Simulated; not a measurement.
# InHIF: an energy map over bond length F1–In2 and angle F1–In2–I3

Aim: map the energy of FHIIn, SMILES [F][InH][I] over two coordinates, and find its wells, ridges and stiffness.

Method: RKS CAM-B3LYP-D4/def2-TZVP; program: unnamed code.

### Step 1. Where the work starts

4 atoms, charge 0, spin multiplicity 1.

Atoms are counted from 1 here; the program's logs count them from 0.

Bond lengths: F1–In2 1.977 Å, In2–I3 2.683 Å, In2–H4 1.721 Å. Angles: F1–In2–I3 111.7°, F1–In2–H4 119.3°, I3–In2–H4 129.0°.

Coordinates:

```mol
FHIIn
  3D, bonds by distance, orders not assigned

  4  3  0  0  0  0  0  0  0  0999 V2000
   -1.6950   -0.1328    0.9423 F   0  0
   -0.0794    0.1593   -0.1592 In  0  0
    1.9580   -1.3946    0.6367 I   0  0
   -0.1283    1.3078   -1.4402 H   0  0
  1  2  8  0
  2  3  8  0
  2  4  8  0
M  END
```

### Step 3. Setting up the map

The axes are (1) bond length F1–In2: 9 values from 1.594 to 2.916 Å; (2) angle F1–In2–I3: 9 values from 65.7 to 155.7 °.

Nothing else is relaxed (all other coordinates rigid). Energies count from the relaxed molecule at the same level.

(The set-up runs are not shown.)

### Step 4. Grid point bond length F1–In2 = 1.925 Å, angle F1–In2–I3 = 110.7°

Contents of input.yaml:

```yaml
crystal:
  periodic: [false, false, false]
  atoms:
    - { symbol: F, position_ang: [-1.647588, -0.134622, 0.921669] }
    - { symbol: In, position_ang: [-0.078149, 0.155133, -0.154681] }
    - { symbol: I, position_ang: [1.896022, -1.380174, 0.649788] }
    - { symbol: H, position_ang: [-0.161614, 1.290119, -1.40443] }
basis:
  gaussian: { orbitals: def2-TZVP }
hamiltonian:
  xc: { name: CAM-B3LYP }
  dispersion: d4
output:
  forces: true
```

Run with:

```
$ dft run input.yaml --threads 1 --pin off --max-ram 2560MiB --backend cpu --events-out ev --progress --plain --runs-dir out
```

The session goes on with these runs: all other points of the grid.

Before running it: what results should come out? Wanted: lowest point; highest computed point; dipole moment.

As calculated:

| quantity | value |
| --- | --- |
| lowest point | bond length F1–In2 = 1.925 Å, angle F1–In2–I3 = 110.7°, 0.40 kJ/mol |
| highest computed point | bond length F1–In2 = 1.594 Å, angle F1–In2–I3 = 65.7°, 411 kJ/mol above the lowest |
| dipole moment (D) | 0.2 at bond length F1–In2 = 1.594 Å, angle F1–In2–I3 = 133.2° to 7.8 at bond length F1–In2 = 2.916 Å, angle F1–In2–I3 = 155.7°; 2.6 at the lowest point |
| time for the whole task | 8.4 min on 1 thread, shared host |

What this shows: The lowest computed point is at bond length F1–In2 = 1.925 Å, angle F1–In2–I3 = 110.7°, 0.40 kJ/mol from the relaxed molecule at the same level. The grid is coarse, so the true minimum lies between grid points and may sit elsewhere than the lowest one. No other kind of well shows on this grid. The highest computed point, bond length F1–In2 = 1.594 Å, angle F1–In2–I3 = 65.7°, lies 411 kJ/mol above the lowest. Round the minimum the two coordinates are nearly uncoupled.

Hardware for the timed run behind this: one thread of Arm Neoverse V2. The machine was shared with other jobs. The program was a development build.
